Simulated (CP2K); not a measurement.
# C2H4AlNO (SMILES NC1=[CH][AlH][O]1): MNDOD

Aim: the energy difference between two shapes of C2H4AlNO at MNDOD, from 2 runs. 

The calculation is run with CP2K 2026.2.

2 further runs of the same task are left out: 1 that didn't finish, 1 set aside as unsound or not needed.

## 1. Starting point

C2H4AlNO: 9 atoms, total charge 0, spin state singlet. SMILES: `NC1=[CH][AlH][O]1`. The shape comes from GFN2-xTB, which is rough for such elements, and wasn't checked as a minimum. This is one conformer, not always the lowest.

Bond lengths: N1–C2 1.360 Å, C2–C3 1.369 Å, C3–Al4 1.935 Å, C2–O5 1.381 Å, Al4–O5 1.746 Å, N1–H6 1.007 Å, N1–H7 1.008 Å, C3–H8 1.078 Å, Al4–H9 1.521 Å. Some angles: N1–C2–C3 130.4°, N1–C2–O5 114.0°, C3–C2–O5 115.5°, C2–C3–Al4 79.7°, C3–Al4–O5 78.2°, C2–O5–Al4 86.6°, C2–N1–H6 117.1°, C2–N1–H7 116.0°, C2–C3–H8 122.8°, Al4–C3–H8 157.5°.

## 2. A single-point energy at MNDOD

run.inp reads:

```
&GLOBAL
 PROJECT run
 RUN_TYPE ENERGY
 PRINT_LEVEL MEDIUM
&END GLOBAL
&FORCE_EVAL
 METHOD Quickstep
 &DFT
  ! Quickstep
  &QS
   METHOD MNDOD
   EPS_DEFAULT 1.0E-10
   &SE
    &COULOMB
     CUTOFF [angstrom] 50
     RC_RANGE [angstrom] 0
    &END COULOMB
    &EXCHANGE
     CUTOFF [angstrom] 50
     RC_RANGE [angstrom] 0
    &END EXCHANGE
   &END SE
  &END QS
  &POISSON
   PERIODIC NONE
   POISSON_SOLVER ANALYTIC
  &END POISSON
  ! self-consistent field
  &SCF
   SCF_GUESS ATOMIC
   EPS_SCF 1.0E-06
   MAX_SCF 40
   &OT
    MINIMIZER DIIS
    PRECONDITIONER FULL_SINGLE_INVERSE
   &END OT
   &OUTER_SCF
    EPS_SCF 1.0E-06
    MAX_SCF 8
   &END OUTER_SCF
  &END SCF
  ! extra output
  &PRINT
   &MOMENTS
    PERIODIC F
    REFERENCE COM
    MAX_MOMENT 1
   &END MOMENTS
   &MO_CUBES
    NLUMO 5
    NHOMO -1
    WRITE_CUBE F
   &END MO_CUBES
   &HIRSHFELD OFF
   &END HIRSHFELD
  &END PRINT
 &END DFT
 ! structure
 &SUBSYS
  &CELL
   ABC 15 14.3 17.5
   PERIODIC NONE
  &END CELL
  &COORD
   UNIT bohr
   N      1.5736127     0.8151901    -2.5796651
   C      0.3356343     0.1442617    -0.4292513
   C     -1.7958634    -1.2827839    -0.0961682
   Al    -0.8838627    -0.6430360     3.3866916
   O      1.4820366     0.9814671     1.7602043
   H      0.5825837     0.7633927    -4.2025430
   H      2.8479873     2.2192755    -2.4064339
   H     -2.8484409    -2.0708753    -1.6511482
   H     -1.2936876    -0.9268729     6.2182950
  &END COORD
  &TOPOLOGY
   &CENTER_COORDINATES
   &END CENTER_COORDINATES
  &END TOPOLOGY
 &END SUBSYS
&END FORCE_EVAL
```

Run with:

```bash
$ OMP_NUM_THREADS=1 cp2k.psmp run.inp > run.out
```

The log of the run:

```text
CP2K| version string:                                       CP2K version 2026.2
[...]
 GLOBAL| Method name                                                        CP2K
[...]
 GLOBAL| Run type                                                         ENERGY
[...]
                             - Atoms:                                          9
[...]
                             - Spherical basis functions:                     29
[...]
 Number of electrons:                                                         26
[...]
     1 OT DIIS     0.80E-01    0.0     0.31497844       -26.3515441618 -2.64E+01
[...]
    16 OT DIIS     0.80E-01    0.0     0.00000083       -32.6843785146 -1.24E-10
  *** SCF run converged in    16 steps ***
  Core-core repulsion energy [eV]:                           1785.78559569567346
  Core Hamiltonian energy [eV]:                             -1446.21425709001892
  Two-electron integral energy [eV]:                        -2457.91701695751499
  Electronic energy [eV]:                                   -2675.17276556877641
  Total energy [eV]:                                         -889.38716987310295
  Atomic reference energy [eV]:                               889.30906365642920
  Heat of formation [kcal/mol]:                                -1.80117228828057
[...]
 SE_DIPOLE| Moment [Debye]          0.44800341      -0.87675270       0.98072859
 SE_DIPOLE| Derivative [a.u.]       0.00000000       0.00000000       0.00000000
 *** WARNING in qs_scf_post_se.F:140 :: Printing of MO cube files not ***
 *** implemented for Semi-Empirical method.                           ***
 ENERGY| Total FORCE_EVAL ( QS ) energy [hartree]            -32.684378514575783
[...]
```

Wall time 1.1 s (1 thread of Arm Neoverse N1, shared host); peak memory 0.14 GiB.

## 3. The distorted shape at the same level

molecule.inp reads:

```
&global
  project molecule
  run_type ENERGY
  print_level MEDIUM
&end global

&force_eval
  method QUICKSTEP
  &dft
    charge 0
    multiplicity 1
    ! Quickstep
    &qs
      method MNDOD
      eps_default 1.0E-10
      &se
        &coulomb
          cutoff [angstrom] 50
          rc_range [angstrom] 0
        &end coulomb
        &exchange
          cutoff [angstrom] 50
          rc_range [angstrom] 0
        &end exchange
      &end se
    &end qs
    ! cluster boundary conditions
    &poisson
      periodic NONE
      poisson_solver ANALYTIC
    &end poisson
    ! SCF settings
    &scf
      scf_guess ATOMIC
      eps_scf 1.0E-06
      max_scf 40
      &ot ON
        minimizer DIIS
        preconditioner FULL_SINGLE_INVERSE
      &end ot
      &outer_scf
        eps_scf 1.0E-06
        max_scf 8
      &end outer_scf
    &end scf
    ! extra output
    &print
      &moments
        periodic F
        reference COM
        max_moment 1
      &end moments
      &mo_cubes
        nlumo 5
        nhomo -1
        write_cube F
      &end mo_cubes
      &hirshfeld OFF
      &end hirshfeld
    &end print
  &end dft
  &subsys
    ! vacuum box
    &cell
      abc [angstrom] 15 14.3 17.5
      periodic NONE
    &end cell
    &coord
      UNIT bohr
      N      1.6925634     0.6940454    -2.6510476
      C      0.3720342     0.1951199    -0.6179556
      C     -1.7269565    -1.2834566    -0.0441081
      Al    -0.9385514    -0.7466251     3.3343405
      O      1.4901360     1.0101607     1.8561476
      H      0.5385871     0.7613612    -4.1496893
      H      2.8464208     2.2507942    -2.2360525
      H     -2.7816183    -2.0960521    -1.4575080
      H     -1.3182446    -0.7576498     6.1866137
    &end coord
    &topology
      &center_coordinates
      &end center_coordinates
    &end topology
  &end subsys
&end force_eval
```

Run with:

```bash
$ OMP_NUM_THREADS=1 cp2k.psmp -i molecule.inp -o molecule.out
```

The log of the run:

```text
CP2K| version string:                                       CP2K version 2026.2
[...]
 GLOBAL| Method name                                                        CP2K
[...]
 GLOBAL| Run type                                                         ENERGY
[...]
                             - Atoms:                                          9
[...]
                             - Spherical basis functions:                     29
[...]
 Number of electrons:                                                         26
[...]
     1 OT DIIS     0.80E-01    0.0     0.30548814       -26.4094218238 -2.64E+01
[...]
    15 OT DIIS     0.80E-01    0.0     0.00000084       -32.6720944489 -1.16E-10
  *** SCF run converged in    15 steps ***
  Core-core repulsion energy [eV]:                           1772.55446036728631
  Core Hamiltonian energy [eV]:                             -1443.09132340754468
  Two-electron integral energy [eV]:                        -2437.03208081021194
  Electronic energy [eV]:                                   -2661.60736381265087
  Total energy [eV]:                                         -889.05290344536422
  Atomic reference energy [eV]:                               889.30906365642920
  Heat of formation [kcal/mol]:                                 5.90719526791812
[...]
 SE_DIPOLE| Moment [Debye]          0.83279503      -0.53143657       1.76533067
 SE_DIPOLE| Derivative [a.u.]       0.00000000       0.00000000       0.00000000
 *** WARNING in qs_scf_post_se.F:140 :: Printing of MO cube files not ***
 *** implemented for Semi-Empirical method.                           ***
 ENERGY| Total FORCE_EVAL ( QS ) energy [hartree]            -32.672094448851645
[...]
```

Run time: 1.1 s. Hardware: 1 thread of Arm Neoverse N1, shared host; peak memory 0.14 GiB.

## 4. What came out

At MNDOD:

```
                              quantity          value
             first shape: total energy   -32.68438 Eh
            first shape: dipole moment         1.39 D
        first shape: heat of formation  -1.8 kcal/mol
         distorted shape: total energy   -32.67209 Eh
        distorted shape: dipole moment         2.02 D
    distorted shape: heat of formation   5.9 kcal/mol
energy change with the atoms displaced       0.334 eV
```

With the atoms displaced the energy rises by 0.33 eV (7.7 kcal/mol). The first shape isn't relaxed at this level, so the change isn't measured from a minimum.
